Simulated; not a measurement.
# Ti3B4: a trial structure relaxed, part 2 of 2

Aim: relax a trial structure of Ti3B4 and see where it ends.

DFT PBE, scalar-relativistic, plane waves, PAW.

## (4) Spin check on a coarse mesh

Input file input.yaml:

```yaml
crystal:
  lattice:
    - [4.762149415, 0.0, 0.0]
    - [-2.3810747075, 4.12414237, 0.0]
    - [0.0, 0.0, 4.4440704753]
  atoms:
    - { symbol: Ti, position: [0.5, 0.0, 0.5], spin: 1.0 }
    - { symbol: Ti, position: [0.0, 0.5, 0.5], spin: 1.0 }
    - { symbol: Ti, position: [0.5, 0.5, 0.5], spin: 1.0 }
    - { symbol: B, position: [0.5, 0.0, 0.0] }
    - { symbol: B, position: [0.0, 0.5, 0.0] }
    - { symbol: B, position: [0.5, 0.5, 0.0] }
    - { symbol: B, position: [0.0, 0.0, 0.0] }
basis:
  ecutwfc: 420
kpoints:
  mp_grid: { grid: [6, 6, 4] }
hamiltonian:
  xc: pbe
scf:
  occupations: { method: gaussian, width: 0.1 }
  lower_state_search: "off"
output:
  forces: true
  stress: true
  eigenvalues: true
  populations: true
magnetization:
  spin_polarized: true
```

On the command line:

```console
$ dft run input.yaml --threads 1 --pin off --max-ram 2560MiB --backend cpu --events-out ev --progress --plain --runs-dir out
```

Log, cut to the lines that bear on the results:

```text
[...]
SCF converged after 17 iterations
Magnetization: 0.0000 μB (24.0000 up, 24.0000 down)
Absolute magnetization: 0.0000 μB (∫|ρ↑−ρ↓|, with the PAW one-centre terms)
Spin contamination: 0.0000 ħ² per cell (⟨S²⟩ above its minimum at these occupations)
[...]
Free energy (F): -8111.197757 eV
[...]
E sigma→0 (E₀):  -8111.182558 eV
Entropy (-TS):   -0.030398 eV (-4.343 meV/atom)
Fermi energy:    11.115482 eV
[...]
--- Forces (eV/Å), atoms counted from 1 ---
  atom   1  Ti    -0.00000000     0.00000000     0.00000000
  atom   2  Ti    -0.00000000     0.00000000     0.00000000
  atom   3  Ti     0.00000000    -0.00000000     0.00000000
  atom   4  B      0.00000000     0.00000000     0.00000000
  atom   5  B      0.00000000    -0.00000000     0.00000000
  atom   6  B      0.00000000     0.00000000     0.00000000
  atom   7  B      0.00000000    -0.00000000     0.00000000
[...]
--- Stress (GPa, compression-positive) ---
        0.041285       0.000000       0.000000
        0.000000       0.041285       0.000000
        0.000000       0.000000       0.004207
  P = ⅓ Tr σ = 0.0289 GPa (0.289 kbar)
--- Band table (eV; the first three rows and the last of 42) ---
[...]
--- Löwdin populations: 7 sites ---
  site symbol       q [e]    m [muB]
     0     Ti     11.5360     0.0000
     1     Ti     11.5360     0.0000
     2     Ti     11.5360     0.0000
     3      B      3.3270    -0.0000
     4      B      3.3270    -0.0000
     5      B      3.3270    -0.0000
     6      B      3.2499     0.0000
  spilling = 0.003357 (of n_electrons = 48.000000)
```

It took 32 s on 1 thread of Intel Xeon at 2.50GHz (Skylake/Cascade Lake), shared host; peak memory 0.43 GiB.

By site:

```
atom  Löwdin electrons
 Ti1             11.54
 Ti2             11.54
 Ti3             11.54
  B4              3.33
  B5              3.33
  B6              3.33
  B7              3.25
```

The Löwdin counts miss 0.16 of the 48 electrons, which the atomic orbitals do not span, so they are no charges.

The same cell is solved with trial moments on Ti. The largest site moment that stays is 0.00 μB and the cell's total 0.00 μB. The workflow keeps spin only above 0.25 μB on a site, so the next run goes without spin.

## (5) Full relaxation

The end of the coarse run is made exact in the group found at a tolerance of 0.06 Å and reduced to its primitive cell.

Input file input.yaml:

```yaml
crystal:
  lattice:
    - [4.762149415, 0.0, 0.0]
    - [-2.3810747075, 4.12414237, 0.0]
    - [0.0, 0.0, 4.4440704753]
  atoms:
    - { symbol: Ti, position: [0.5, 0.0, 0.5] }
    - { symbol: Ti, position: [0.0, 0.5, 0.5] }
    - { symbol: Ti, position: [0.5, 0.5, 0.5] }
    - { symbol: B, position: [0.5, 0.0, 0.0] }
    - { symbol: B, position: [0.0, 0.5, 0.0] }
    - { symbol: B, position: [0.5, 0.5, 0.0] }
    - { symbol: B, position: [0.0, 0.0, 0.0] }
basis:
  ecutwfc: 420
kpoints:
  mp_grid: { grid: [12, 12, 8] }
hamiltonian:
  xc: pbe
scf:
  occupations: { method: gaussian, width: 0.1 }
output:
  forces: true
  stress: true
  eigenvalues: true
  write_density: true
  write_potential: true
  elf: true
  volumetric_format: npy
relax:
  adjacent_minimum: "off"
  f_tol: 0.01
  max_steps: 80
  cell: { stress_tol: 0.05 }
```

On the command line:

```console
$ dft run input.yaml --threads 1 --pin off --max-ram 2560MiB --backend cpu --events-out ev --progress --plain --runs-dir out
```

Log, cut to the lines that bear on the results:

```text
Warning: RAYON_NUM_THREADS=1 ignored (pool sized by the plan → 1); use --threads N
[...]
[... 4 set-up lines as earlier in the session ...]
[...]
Crystal: 7 atoms, lattice volume = 87.281 Å³
Basis set: ecut = 420 eV, 1701 PW (Γ), exchange–correlation on 64×64×60 points (8 copies of the dense FFT grid, shifted against one another)
Bands: 31, of which v1, the nominal top of the filled ones, is band 24 counted from 1 (23 counted from 0)
[... 1 set-up line as earlier in the session ...]
Space group: P6/mmm (ITA 191), of the structure as read, at distance tolerance 4.4e-5 Å
k-points: 95 of 1152
[...]
SCF iter   1: F=—  HF=-8111.329008 eV  |F-HF|=—  |Δ(HF+E_count)|=         —  Δρ=1.55e-2  dr2=4.84e-1  ethr=1.77e-3  ⟨swp⟩=5.0  Hψ=12368  notcnv=0
[...]
        0.000000      -0.020510       0.000000
        0.000000       0.000000       0.021912
  P = ⅓ Tr σ = -0.0064 GPa (-0.064 kbar)
--- Band table (eV; the first three rows and the last of 95) ---
[...]
--- Relaxed structure (3 steps of the walk, 3 accepted, 1 SCFs on fresh bases) ---
  F+E_penalty+E_count = -8111.26350421 eV   max|allowed force component| = 9.143e-29 eV/Å   (the final SCF, on the basis selected at the relaxed cell)
  cell:  # Å, volume = 86.8658 Å³
    - [4.75463601912918, 0.0, 0.0]
    - [-2.37731800956459, 4.117635578314384, 0.0]
    - [0.0, 0.0, 4.4369383580852535]
  atoms:
    - { symbol: Ti, position: [0.5, 5.675577907104281e-36, 0.5] }
    - { symbol: Ti, position: [5.551115123125783e-17, 0.5000000000000001, 0.5] }
    - { symbol: Ti, position: [0.5, 0.5000000000000001, 0.5] }
    - { symbol: B, position: [0.5, -1.9251577634007824e-36, 0.0] }
    - { symbol: B, position: [5.551115123125783e-17, 0.5000000000000001, 0.0] }
    - { symbol: B, position: [0.5, 0.5000000000000001, 0.0] }
    - { symbol: B, position: [-2.2206122512225318e-35, -1.946765569092647e-35, 0.0] }
```

Run time: 2.1 min. Hardware: 1 thread of Intel Xeon at 2.50GHz (Skylake/Cascade Lake), shared host; peak memory 0.52 GiB.

Relaxation path:

```csv
step,energy from step 1 (eV/cell),largest force component (eV/Å),pressure (GPa),volume (Å³)
1,0.0000,0.0000,-0.44,87.28
2,-0.0006,0.0000,-0.15,87.03
3,-0.0008,0.0000,0.00,86.87
4,-0.0006,0.0000,-0.01,86.87
```

Step 1 is the start. Step 4 repeats the geometry before it on a plane-wave basis chosen anew for that cell, so its energy need not be comparable with the rows above.

|  | before | after | change |
| --- | --- | --- | --- |
| a (Å) | 4.762 | 4.755 | -0.2 % |
| b (Å) | 4.762 | 4.755 | -0.2 % |
| c (Å) | 4.444 | 4.437 | -0.2 % |
| volume (Å³/atom) | 12.47 | 12.41 | -0.5 % |
| shortest distance (Å) | 2.222 | 2.218 | -0.2 % |
| space group (0.01 Å) | P6/mmm | P6/mmm | same |

Forces and stress were held to the start's 24 operations: a distortion of lower symmetry was not tested.

Density in a lattice plane of the grid's cell (edges 4.75 and 4.44 Å, at 0.500 of the third edge), which holds Ti and B.

Ten even steps from ' ' (0.18 e/Å³) to '@' (10.27 e/Å³):
```
                                                
                                                
                                                
                                                
                                                
....                  ......                  ..
++==::..          ..::==++==::..          ..::==
@@%%++::          ::++%%@@%%++::          ::++%%
@@@@##--..      ..--##@@@@@@##--..      ..--##@@
@@%%++::          ::++%%@@%%++::          ::++%%
++==::..          ..::==++==::..          ..::==
....                  ......                  ..
                                                
                                                
                                                
                                                
                                                
                                                
```
Columns run along the first of these edges and rows up along the second, over one cell in 24 and 18 even steps from the bottom left corner. Atoms in the plane (fractional): Ti at (0.00, 0.50), Ti at (0.50, 0.50), B at (0.00, 0.00), B at (0.50, 0.00).

ELF in the same plane.

Ten even steps from '0' (0.00) to '9' (0.86):
```
224665456642224665456642
888875457888888875457888
999865456899999865456899
776544344567776544344567
432222222223432222222223
653111211135653111211135
776421212467776421212467
236642224663236642224663
015753235751015753235751
236642224663236642224663
776421212467776421212467
653111211135653111211135
432222222223432222222223
776544344567776544344567
999865456899999865456899
888875457888888875457888
224665456642224665456642
001565456510001565456510
```
Columns run along the first of these edges and rows up along the second, over one cell in 24 and 18 even steps from the bottom left corner. Atoms in the plane (fractional): Ti at (0.00, 0.50), Ti at (0.50, 0.50), B at (0.00, 0.00), B at (0.50, 0.00).

Both are smooth fields of the valence electrons: close to the nuclei they are not physical.

The highest ELF values outside the cores: 0.87 on the B–Ti line, 0.8 Å from B; 0.78 beside B, off the lines to its neighbours, 0.8 Å from B.

## (6) Results

What follows sums up all 2 parts. Changes of volume or cell count from the first structure of part 1.

```
                              quantity                                                                       value
symmetry at the end (tolerance 0.05 Å)                                                space group P6/mmm (No. 191)
                     conventional cell  a = 4.755 Å, b = 4.755 Å, c = 4.437 Å, α = 90.00°, β = 90.00°, γ = 120.00°
                                volume                                                               12.41 Å³/atom
              energy over the elements                                                               +1.63 eV/atom
                       gap on the mesh                                                                none (metal)
```

**Reading.** The space group P6/mmm (No. 191) is kept, and the volume per atom shrinks by 2.8 % from the first guess. The formation energy is positive, so the separate elements lie lower. No finished test with a distortion of lower symmetry is shown, so the end may be a saddle point. Other magnetic orders were not searched.
